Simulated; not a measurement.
# CH7ClFNSi2: molecular dynamics

Purpose: to follow the molecule's vibrations and see whether its bonds hold. The start is relaxed first. Runs: 309 steps of 1 fs under a Nosé-Hoover thermostat at 300 K; 400 steps of 0.5 fs under a Langevin thermostat at 1000 K. SMILES of the start: N[SiH]([SiH3])C(F)Cl.

Method: RKS PBE0-D4/STO-3G.

## Step 1: The structure to begin with

Bond lengths: N1–Si2 1.721 Å, Si2–Si3 2.323 Å, Si2–C4 1.833 Å, C4–F5 1.405 Å, C4–Cl6 1.838 Å, N1–H7 1.013 Å, N1–H8 0.961 Å, Si2–H9 1.533 Å, Si3–H10 1.500 Å, Si3–H11 1.453 Å, Si3–H12 1.529 Å, C4–H13 1.032 Å. Angles (14 of 21 angles, heavy atoms first): N1–Si2–Si3 110.6°, N1–Si2–C4 120.7°, Si3–Si2–C4 101.4°, Si2–C4–F5 109.0°, Si2–C4–Cl6 109.0°, F5–C4–Cl6 105.0°, N1–Si2–H9 104.5°, Si3–Si2–H9 108.0°, C4–Si2–H9 111.2°, Si2–N1–H7 109.0°, Si2–N1–H8 111.6°, Si2–Si3–H10 109.9°, Si2–Si3–H11 111.2°, Si2–Si3–H12 109.4°.

Coordinates:

```xyz
13

N    -1.2019   -1.1802    1.0799
Si   -0.2042    0.1427    0.6143
Si    1.6940   -0.6159   -0.4894
C    -0.8196    1.4148   -0.5537
F    -1.2786    0.7811   -1.7206
Cl   -2.3072    2.2197    0.1668
H    -1.5908   -1.6090    0.2491
H    -0.7188   -1.8187    1.6109
H     0.2382    0.7754    1.9390
H     2.6005    0.5388   -0.7961
H     1.3442   -1.3501   -1.6931
H     2.4846   -1.5415    0.4356
H    -0.2200    2.2083   -0.8279
```

## Step 2: Relaxing the start

The input, input.yaml:

```yaml
crystal:
  periodic: [false, false, false]
  atoms:
    - { symbol: "N", position_ang: [-1.2019, -1.1802, 1.0799] }
    - { symbol: Si, position_ang: [-0.2042, 0.1427, 0.6143] }
    - { symbol: Si, position_ang: [1.694, -0.6159, -0.4894] }
    - { symbol: C, position_ang: [-0.8196, 1.4148, -0.5537] }
    - { symbol: F, position_ang: [-1.2786, 0.7811, -1.7206] }
    - { symbol: Cl, position_ang: [-2.3072, 2.2197, 0.1668] }
    - { symbol: H, position_ang: [-1.5908, -1.609, 0.2491] }
    - { symbol: H, position_ang: [-0.7188, -1.8187, 1.6109] }
    - { symbol: H, position_ang: [0.2382, 0.7754, 1.939] }
    - { symbol: H, position_ang: [2.6005, 0.5388, -0.7961] }
    - { symbol: H, position_ang: [1.3442, -1.3501, -1.6931] }
    - { symbol: H, position_ang: [2.4846, -1.5415, 0.4356] }
    - { symbol: H, position_ang: [-0.22, 2.2083, -0.8279] }
basis:
  gaussian: { orbitals: STO-3G }
hamiltonian:
  xc: pbe0
  dispersion: d4
relax:
  f_tol: 0.02
  max_steps: 40
scf:
  lower_state_search: "off"
```

On the command line:

```console
$ dft run input.yaml --threads 1 --pin off --max-ram 2048MiB --backend cpu --events-out ev --progress --plain --runs-dir out
```

The log of the run (excerpt; [...] marks lines left out):

```text
Warning: RAYON_NUM_THREADS=1 ignored (pool sized by the plan → 1); use --threads N
[...]
Functional definition: PBE0
[...]
672 factors; integrals over basis functions are off by at most 1.2e-5 eV
[...]
mean field -33229.45018500 eV, -1221.1597705683 hartree, gradient 2.0e-6 eV, S^2 0.000000; 0 other end points of the search recorded, 0 dependent functions left out
[...]
reference -33229.45020450 eV, -1221.1597712850 hartree; 37, 37 occupied and 12, 12 virtual orbitals, 672 factors
relax step   1: F+E_penalty+E_count = -33229.75377955 eV  Δ(F+E_penalty+E_count) = +0.000e0 eV  max|allowed force component| = 4.462e0 eV/Å  Δτ_max = 0.0000 Å  (13 SCF iters, accepted)
[...]
relax step   3: F+E_penalty+E_count = -33230.84250453 eV  Δ(F+E_penalty+E_count) = -5.735e-2 eV  max|allowed force component| = 5.242e-1 eV/Å  Δτ_max = 0.0778 Å  (18 SCF iters, accepted)
[...]
relax step   5: F+E_penalty+E_count = -33230.85900310 eV  Δ(F+E_penalty+E_count) = -3.160e-3 eV  max|allowed force component| = 1.104e-1 eV/Å  Δτ_max = 0.0445 Å  (18 SCF iters, accepted)
[...]
relax step   7: F+E_penalty+E_count = -33230.86118427 eV  Δ(F+E_penalty+E_count) = -3.550e-4 eV  max|allowed force component| = 3.091e-2 eV/Å  Δτ_max = 0.0240 Å  (18 SCF iters, accepted)
[...]
relax step   8: F+E_penalty+E_count = -33230.86163653 eV  Δ(F+E_penalty+E_count) = -4.523e-4 eV  max|allowed force component| = 2.441e-2 eV/Å  Δτ_max = 0.0347 Å  (18 SCF iters, accepted)
[...]
relax step   9: F+E_penalty+E_count = -33230.86171987 eV  Δ(F+E_penalty+E_count) = -8.334e-5 eV  max|allowed force component| = 1.564e-2 eV/Å  Δτ_max = 0.0123 Å  (12 SCF iters, accepted)
Total energy: -33230.86173950 eV, -1221.2116442395 hartree
Atom 0 at    -1.310410    -1.095270     1.006577 Å, force     0.014899    -0.015636    -0.001461 eV/Å
Atom 1 at    -0.072366     0.098570     0.583665 Å, force    -0.009178    -0.002757     0.004561 eV/Å
Atom 2 at     1.784919    -0.644732    -0.472596 Å, force     0.001310     0.003014    -0.001370 eV/Å
Atom 3 at    -0.902561     1.389531    -0.574004 Å, force     0.001547     0.002355    -0.011520 eV/Å
Atom 4 at    -1.310907     0.894321    -1.797897 Å, force    -0.001327     0.005241     0.012106 eV/Å
Atom 5 at    -2.381984     2.146030     0.313032 Å, force     0.001647    -0.003520    -0.002961 eV/Å
Atom 6 at    -1.462804    -1.772384     0.222986 Å, force    -0.001612     0.003867     0.010883 eV/Å
Atom 7 at    -0.976023    -1.691901     1.799101 Å, force    -0.010200     0.009098    -0.011203 eV/Å
Atom 8 at     0.274785     0.802421     1.797499 Å, force     0.002777    -0.001403     0.001568 eV/Å
Atom 9 at     2.638444     0.462097    -0.833549 Å, force    -0.000161    -0.000197     0.000540 eV/Å
Atom 10 at     1.443358    -1.363105    -1.676830 Å, force    -0.001571    -0.000607     0.001137 eV/Å
Atom 11 at     2.534304    -1.534720     0.381508 Å, force     0.001924    -0.000450     0.000393 eV/Å
Atom 12 at    -0.238354     2.274542    -0.734694 Å, force    -0.000056     0.000995    -0.002673 eV/Å
Dipole moment:     0.756327    -0.479719    -0.086413 e Å
Checks for a lower state left out: stability, starts, cluster_reference, orbital_swaps, neighbouring_geometries, increment
```

Wall time 20 s (1 thread of an x86-64 CPU, shared host); peak memory 0.18 GiB.

Step by step:

```csv
step,energy from step 1 (eV),largest force component (eV/Å)
1,0.0000,4.4617
2,-1.0314,1.2558
3,-1.0887,0.5242
4,-1.1021,0.1182
5,-1.1052,0.1104
6,-1.1070,0.0762
7,-1.1074,0.0309
8,-1.1079,0.0244
9,-1.1079,0.0156
```

Step 1 is the start.

After: Bond lengths: N1–Si2 1.771 Å, Si2–Si3 2.262 Å, Si2–C4 1.922 Å, C4–F5 1.382 Å, C4–Cl6 1.884 Å, N1–H7 1.047 Å, N1–H8 1.047 Å, Si2–H9 1.445 Å, Si3–H10 1.444 Å, Si3–H11 1.443 Å, Si3–H12 1.443 Å, C4–H13 1.118 Å. Angles (14 of 21 angles, heavy atoms first): N1–Si2–Si3 117.6°, N1–Si2–C4 107.1°, Si3–Si2–C4 107.1°, Si2–C4–F5 114.9°, Si2–C4–Cl6 109.0°, F5–C4–Cl6 109.2°, N1–Si2–H9 107.2°, Si3–Si2–H9 110.8°, C4–Si2–H9 106.4°, Si2–N1–H7 111.0°, Si2–N1–H8 110.0°, Si2–Si3–H10 110.5°, Si2–Si3–H11 111.0°, Si2–Si3–H12 110.6°.

## Step 3: Run 1

309 steps of 1 fs under a Nosé-Hoover thermostat at 300 K, from the relaxed start. H is given a mass of 2.014 u.

The input, input.yaml:

```yaml
crystal:
  periodic: [false, false, false]
  atoms:
    - { symbol: "N", position_ang: [-1.31041, -1.09527, 1.006577] }
    - { symbol: Si, position_ang: [-0.072366, 0.09857, 0.583665] }
    - { symbol: Si, position_ang: [1.784919, -0.644732, -0.472596] }
    - { symbol: C, position_ang: [-0.902561, 1.389531, -0.574004] }
    - { symbol: F, position_ang: [-1.310907, 0.894321, -1.797897] }
    - { symbol: Cl, position_ang: [-2.381984, 2.14603, 0.313032] }
    - { symbol: H, position_ang: [-1.462804, -1.772384, 0.222986] }
    - { symbol: H, position_ang: [-0.976023, -1.691901, 1.799101] }
    - { symbol: H, position_ang: [0.274785, 0.802421, 1.797499] }
    - { symbol: H, position_ang: [2.638444, 0.462097, -0.833549] }
    - { symbol: H, position_ang: [1.443358, -1.363105, -1.67683] }
    - { symbol: H, position_ang: [2.534304, -1.53472, 0.381508] }
    - { symbol: H, position_ang: [-0.238354, 2.274542, -0.734694] }
basis:
  gaussian: { orbitals: STO-3G }
hamiltonian:
  xc: pbe0
  dispersion: d4
md:
  timestep: 1.0
  n_steps: 309
  ensemble: nvt_nose_hoover
  temperature: 300.0
  initial_velocities: maxwell_boltzmann
  seed: 148040
  nose_hoover: { tau: 20.0, chain_length: 5 }
  masses: [{ species: H, mass: 2.014 }]
scf:
  lower_state_search: "off"
```

On the command line:

```console
$ dft run input.yaml --threads 1 --pin off --max-ram 2048MiB --backend cpu --events-out ev --progress --plain --runs-dir out
```

The log of the run (excerpt; [...] marks lines left out):

```text
Warning: RAYON_NUM_THREADS=1 ignored (pool sized by the plan → 1); use --threads N
[...]
[... 1 set-up line as earlier in the session ...]
[...]
670 factors; integrals over basis functions are off by at most 9.8e-6 eV
[...]
mean field -33230.56216051 eV, -1221.2006349148 hartree, gradient 2.2e-6 eV, S^2 0.000000; 0 other end points of the search recorded, 0 dependent functions left out
[...]
reference -33230.56218018 eV, -1221.2006356375 hartree; 37, 37 occupied and 12, 12 virtual orbitals, 670 factors
md step     0: t =     0.00 fs  T =   300.0 K  F+E_penalty+E_count = -33230.86171172 eV  E_kin = 0.426558 eV  conserved = -33230.43515372 eV  (13 SCF iters)
[...]
md step    17: t =    17.00 fs  T =   221.5 K  F+E_penalty+E_count = -33230.68929901 eV  E_kin = 0.314989 eV  conserved = -33230.43397978 eV  (19 SCF iters, 3 dispersion substeps)
[...]
md step    34: t =    34.00 fs  T =   252.6 K  F+E_penalty+E_count = -33230.57470328 eV  E_kin = 0.359206 eV  conserved = -33230.43302089 eV  (19 SCF iters, 3 dispersion substeps)
[...]
md step    51: t =    51.00 fs  T =   269.5 K  F+E_penalty+E_count = -33230.51454379 eV  E_kin = 0.383134 eV  conserved = -33230.43318883 eV  (19 SCF iters, 3 dispersion substeps)
[...]
md step    68: t =    68.00 fs  T =   333.8 K  F+E_penalty+E_count = -33230.47025390 eV  E_kin = 0.474661 eV  conserved = -33230.43241413 eV  (19 SCF iters, 3 dispersion substeps)
md step    69: t =    69.00 fs  T =   307.1 K  F+E_penalty+E_count = -33230.42352394 eV  E_kin = 0.436585 eV  conserved = -33230.43178187 eV  (19 SCF iters, 3 dispersion substeps)
```

## Step 4: The log goes on: dynamics from the start

Output, continued (excerpt; [...] marks lines left out):

```text
md step    70: t =    70.00 fs  T =   271.2 K  F+E_penalty+E_count = -33230.36431626 eV  E_kin = 0.385669 eV  conserved = -33230.43051913 eV  (19 SCF iters, 3 dispersion substeps)
[...]
md step    93: t =    93.00 fs  T =   274.4 K  F+E_penalty+E_count = -33230.29358935 eV  E_kin = 0.390153 eV  conserved = -33230.43171470 eV  (19 SCF iters, 3 dispersion substeps)
[...]
md step   116: t =   116.00 fs  T =   237.3 K  F+E_penalty+E_count = -33230.35333606 eV  E_kin = 0.337351 eV  conserved = -33230.43007252 eV  (19 SCF iters, 3 dispersion substeps)
[...]
md step   139: t =   139.00 fs  T =   161.9 K  F+E_penalty+E_count = -33230.47042883 eV  E_kin = 0.230173 eV  conserved = -33230.43058548 eV  (19 SCF iters, 3 dispersion substeps)
[...]
md step   161: t =   161.00 fs  T =   242.1 K  F+E_penalty+E_count = -33230.55039918 eV  E_kin = 0.344178 eV  conserved = -33230.43340783 eV  (19 SCF iters, 3 dispersion substeps)
md step   162: t =   162.00 fs  T =   242.1 K  F+E_penalty+E_count = -33230.54246882 eV  E_kin = 0.344190 eV  conserved = -33230.43235490 eV  (19 SCF iters, 3 dispersion substeps)
```

## Step 5: More of the same log: dynamics from the start

The log, continued (excerpt; [...] marks lines left out):

```text
md step   163: t =   163.00 fs  T =   237.7 K  F+E_penalty+E_count = -33230.52806766 eV  E_kin = 0.337961 eV  conserved = -33230.43117694 eV  (19 SCF iters, 3 dispersion substeps)
[...]
md step   181: t =   181.00 fs  T =   292.0 K  F+E_penalty+E_count = -33230.47884102 eV  E_kin = 0.415167 eV  conserved = -33230.42961544 eV  (19 SCF iters, 3 dispersion substeps)
[...]
md step   199: t =   199.00 fs  T =   225.1 K  F+E_penalty+E_count = -33230.36386179 eV  E_kin = 0.320053 eV  conserved = -33230.42922883 eV  (19 SCF iters, 3 dispersion substeps)
[...]
md step   217: t =   217.00 fs  T =   263.9 K  F+E_penalty+E_count = -33230.42363249 eV  E_kin = 0.375178 eV  conserved = -33230.43163230 eV  (19 SCF iters, 3 dispersion substeps)
[...]
Atom 5 at    -1.855954     2.604697     0.284647 Å, force     0.390934    -1.195473    -0.679415 eV/Å
Atom 6 at    -1.017790    -2.186919    -0.382418 Å, force    -0.169118     0.808691     0.226958 eV/Å
Atom 7 at    -0.937698    -2.273801     1.212711 Å, force     0.088120    -0.303166     0.950388 eV/Å
Atom 8 at    -0.290186     0.345904     1.929060 Å, force    -0.201755     0.281926     0.413435 eV/Å
Atom 9 at     2.431557     0.982298     0.198918 Å, force     0.337015    -0.609745    -0.122684 eV/Å
Atom 10 at     1.981072    -0.337198    -1.749189 Å, force    -0.213261    -0.140019     1.863311 eV/Å
Atom 11 at     2.531896    -1.415716     0.351005 Å, force     0.685421    -0.630242     0.317668 eV/Å
Atom 12 at    -0.462241     1.672609    -1.418215 Å, force     0.845271    -0.133960     0.144615 eV/Å
Dipole moment:     0.738051    -0.705130    -0.100118 e Å
Checks for a lower state left out: stability, starts, cluster_reference, orbital_swaps, neighbouring_geometries, increment
```

It took 9.7 min on 1 thread of an x86-64 CPU, shared host; peak memory 0.13 GiB.

## Step 6: Frames and traces

One step in 16; energies are changes from step 0:

| time (fs) | T (K) | potential energy change (meV/atom) | conserved energy change (meV/atom) |
| --- | --- | --- | --- |
| 0.0 | 300 | 0.0 | 0.00 |
| 16.0 | 198 | 14.9 | 0.12 |
| 32.0 | 206 | 26.5 | 0.27 |
| 48.0 | 264 | 26.3 | 0.25 |
| 64.0 | 303 | 30.7 | 0.37 |
| 80.0 | 366 | 33.4 | 0.52 |
| 96.0 | 282 | 43.3 | 0.48 |
| 112.0 | 263 | 38.9 | 0.35 |
| 128.0 | 255 | 24.3 | 0.21 |
| 144.0 | 299 | 14.9 | 0.13 |
| 160.0 | 228 | 25.0 | 0.12 |
| 176.0 | 295 | 26.6 | 0.22 |
| 192.0 | 344 | 25.6 | 0.33 |
| 208.0 | 304 | 29.8 | 0.41 |
| 224.0 | 265 | 34.1 | 0.36 |
| 240.0 | 166 | 48.6 | 0.47 |
| 256.0 | 285 | 55.3 | 0.57 |
| 272.0 | 455 | 43.7 | 0.40 |
| 288.0 | 490 | 34.6 | 0.26 |
| 304.0 | 356 | 34.9 | 0.29 |
| 309.0 | 270 | 40.8 | 0.53 |

time (fs), T (K) and a bar:
```
      0.0        300 ###############
     13.0        114 
     27.0        240 ##########
     40.0        315 ################
     54.0        168 ####
     67.0        345 ##################
     81.0        378 #####################
     94.0        283 ##############
    107.0        359 ####################
    121.0        282 #############
    134.0        166 ####
    148.0        257 ###########
    161.0        242 ##########
    175.0        264 ############
    188.0        372 #####################
    202.0        322 #################
    215.0        246 ###########
    228.0        357 ###################
    242.0        233 ##########
    255.0        357 ###################
    269.0        488 ##############################
    282.0        315 ################
    296.0        419 ########################
    309.0        270 #############
```

Maxima of the velocity power spectrum (cm⁻¹, relative height; resolution about 220 cm⁻¹): 460 (36), 810 (98), 1030 (26), 1970 (47).

## Step 7: Frames from the trajectory

Extended XYZ, with forces in eV/Å:

```xyz
13
time_fs=39.0 T=292 dE=0.2606
N    -1.211   -1.129    0.872   -0.677   -1.047   -0.595
Si   -0.067    0.149    0.513    0.257   -0.608   -0.420
Si    1.840   -0.691   -0.375   -0.633    0.361   -1.705
C    -0.995    1.394   -0.602    0.428   -0.103   -0.112
F    -1.483    0.848   -1.790    0.440    0.603    0.517
Cl   -2.368    2.207    0.344   -0.669   -0.018    0.362
H    -1.268   -1.857    0.102   -0.033    0.696    0.193
H    -0.815   -1.695    1.643    0.104   -0.241    0.708
H     0.213    0.726    1.780    0.113    0.593    0.515
H     2.905    0.250   -0.576    0.016    0.311   -0.152
H     1.533   -1.362   -1.663    0.275    0.468    0.841
H     2.377   -1.653    0.491    0.265   -0.910    0.797
H    -0.344    2.290   -0.717    0.115   -0.104   -0.948
13
time_fs=77.0 T=407 dE=0.3537
N    -1.216   -1.189    0.753    0.115    0.666    0.252
Si   -0.061    0.150    0.477   -0.311   -0.130    0.119
Si    1.896   -0.691   -0.306    1.142    0.032    1.510
C    -1.034    1.367   -0.678   -0.244   -0.320   -0.010
F    -1.698    0.801   -1.768    0.763    0.409    0.524
Cl   -2.304    2.254    0.379   -0.452   -0.075    0.407
H    -1.157   -1.818   -0.088    0.020   -0.303    0.514
H    -0.883   -1.735    1.592   -0.134   -0.242   -0.572
H     0.162    0.907    1.702   -0.089   -0.264   -0.192
H     3.033    0.198   -0.168   -0.374    0.406   -0.578
H     1.760   -1.210   -1.617    0.057   -0.191   -0.709
H     2.441   -1.742    0.572   -0.931    0.138   -0.441
H    -0.440    2.268   -0.926    0.439   -0.126   -0.825
13
time_fs=116.0 T=237 dE=0.5084
N    -1.300   -1.213    0.693   -0.001   -0.609    1.150
Si   -0.108    0.060    0.397   -0.404    1.278    0.778
Si    1.930   -0.560   -0.255    1.587   -1.426    2.050
C    -1.029    1.333   -0.771   -0.453   -0.604    1.241
F    -1.805    0.694   -1.686   -0.567   -0.419   -0.839
Cl   -2.178    2.301    0.414    0.078   -0.028   -0.178
H    -1.412   -1.926   -0.048    0.088    0.052   -0.854
H    -1.067   -1.834    1.524    0.019    0.961   -0.384
H     0.035    0.840    1.639   -0.021   -0.622   -0.432
H     3.039    0.269    0.184   -0.448    0.660   -0.691
H     1.995   -0.953   -1.617    0.227   -0.090   -0.659
H     2.359   -1.705    0.623   -0.948    0.537   -1.092
H    -0.506    2.167   -1.264    0.843    0.308   -0.089
13
time_fs=154.0 T=191 dE=0.3572
N    -1.390   -1.259    0.657    0.502    0.468   -0.233
Si   -0.128    0.004    0.482   -1.120    0.184   -0.752
Si    1.938   -0.501   -0.261    0.694    0.370   -0.706
C    -1.042    1.237   -0.749   -0.231    0.087   -0.322
F    -1.869    0.647   -1.694   -0.019   -0.348    0.570
Cl   -2.096    2.357    0.388    0.192   -0.150   -0.382
H    -1.378   -1.875   -0.199    0.027   -0.082    0.418
H    -1.104   -1.869    1.459   -0.088   -0.377   -0.119
H    -0.051    0.674    1.753    0.132    0.030    0.126
H     2.824    0.504    0.284   -0.179    0.463   -0.580
H     2.055   -0.642   -1.748   -0.048    0.166    1.320
H     2.552   -1.602    0.408   -0.332   -0.897   -0.069
H    -0.444    1.966   -1.358    0.469    0.087    0.729
13
time_fs=193.0 T=346 dE=0.3286
N    -1.337   -1.413    0.616   -0.365   -0.209   -0.482
Si   -0.201   -0.091    0.545   -0.279    0.557   -0.451
Si    1.871   -0.365   -0.293    0.134    0.125   -0.388
C    -1.025    1.202   -0.635    1.921   -0.082   -0.070
F    -1.808    0.601   -1.568   -0.848   -0.561   -0.983
Cl   -2.025    2.447    0.284   -0.306    0.655    0.414
H    -1.494   -1.999   -0.238    0.306    0.376    0.131
H    -1.037   -2.067    1.350   -0.015   -0.668    0.544
H    -0.228    0.419    1.873    0.225    0.267    0.595
H     2.900    0.559    0.131   -0.434    0.571   -0.322
H     1.704   -0.438   -1.748    0.423    0.072    0.548
H     2.471   -1.545    0.204   -0.011   -1.100   -0.006
H    -0.201    1.783   -1.173   -0.752   -0.003    0.469
13
time_fs=232.0 T=223 dE=0.5213
N    -1.280   -1.576    0.554   -0.013   -0.626    1.543
Si   -0.256   -0.144    0.642    0.581    0.411    0.241
Si    1.786   -0.336   -0.339    1.035   -0.750    2.958
C    -1.049    1.143   -0.520    0.376   -0.157   -1.549
F    -1.773    0.511   -1.572    0.688    1.122    1.344
Cl   -1.974    2.592    0.232   -0.199   -0.484    0.032
H    -1.143   -2.039   -0.359    0.015   -0.126   -0.898
H    -0.849   -2.292    1.206   -0.424    0.239   -0.087
H    -0.123    0.441    1.983   -0.281   -0.516   -0.403
H     2.565    0.756    0.176    0.016    0.399   -0.243
H     1.637   -0.222   -1.698   -0.052    0.094   -2.146
H     2.655   -1.486    0.027   -1.002    0.473   -0.422
H    -0.149    1.688   -0.936   -0.740   -0.078   -0.371
13
time_fs=270.0 T=510 dE=0.4902
N    -1.220   -1.688    0.513    0.199    1.306    1.433
Si   -0.274   -0.186    0.642    0.353    0.573    0.038
Si    1.792   -0.249   -0.281   -0.222   -1.025   -0.056
C    -0.967    1.139   -0.623   -1.174    0.071    2.430
F    -1.887    0.590   -1.449   -0.215   -0.646   -1.541
Cl   -1.923    2.581    0.186    0.351    0.031    0.387
H    -1.217   -2.154   -0.403    0.342   -0.459   -0.412
H    -0.878   -2.338    1.264   -0.292   -0.173   -0.710
H    -0.297    0.240    2.057   -0.176   -0.184   -0.778
H     2.736    0.815   -0.051   -0.097    0.103    0.172
H     1.461   -0.274   -1.693    0.373   -0.033    0.072
H     2.385   -1.532    0.066    0.160    0.320   -0.182
H    -0.147    1.697   -1.095    0.397    0.115   -0.854
13
time_fs=309.0 T=270 dE=0.5304
N    -1.244   -1.612    0.482   -0.142   -0.381   -0.851
Si   -0.269   -0.133    0.585    0.901   -0.416   -2.302
Si    1.885   -0.305   -0.228   -1.198    1.672   -1.419
C    -1.085    1.073   -0.724   -2.380    0.555    0.088
F    -2.086    0.501   -1.542    1.056    0.492    1.369
Cl   -1.856    2.605    0.285    0.391   -1.196   -0.679
H    -1.018   -2.187   -0.382   -0.169    0.809    0.227
H    -0.938   -2.274    1.213    0.088   -0.303    0.950
H    -0.290    0.346    1.929   -0.202    0.282    0.413
H     2.432    0.982    0.199    0.337   -0.610   -0.123
H     1.981   -0.337   -1.749   -0.213   -0.140    1.863
H     2.532   -1.416    0.351    0.685   -0.630    0.318
H    -0.462    1.673   -1.418    0.845   -0.134    0.145
```

On run 1: Against a set 300 K the second half averages 314 K with a spread of 78 K. The conserved energy strays from its start by at most 0.71 meV/atom, 2.2 % of the mean kinetic energy, fair for a step of 1 fs. The bonding pattern survives the run.

(Continued in part 2 of 2.)
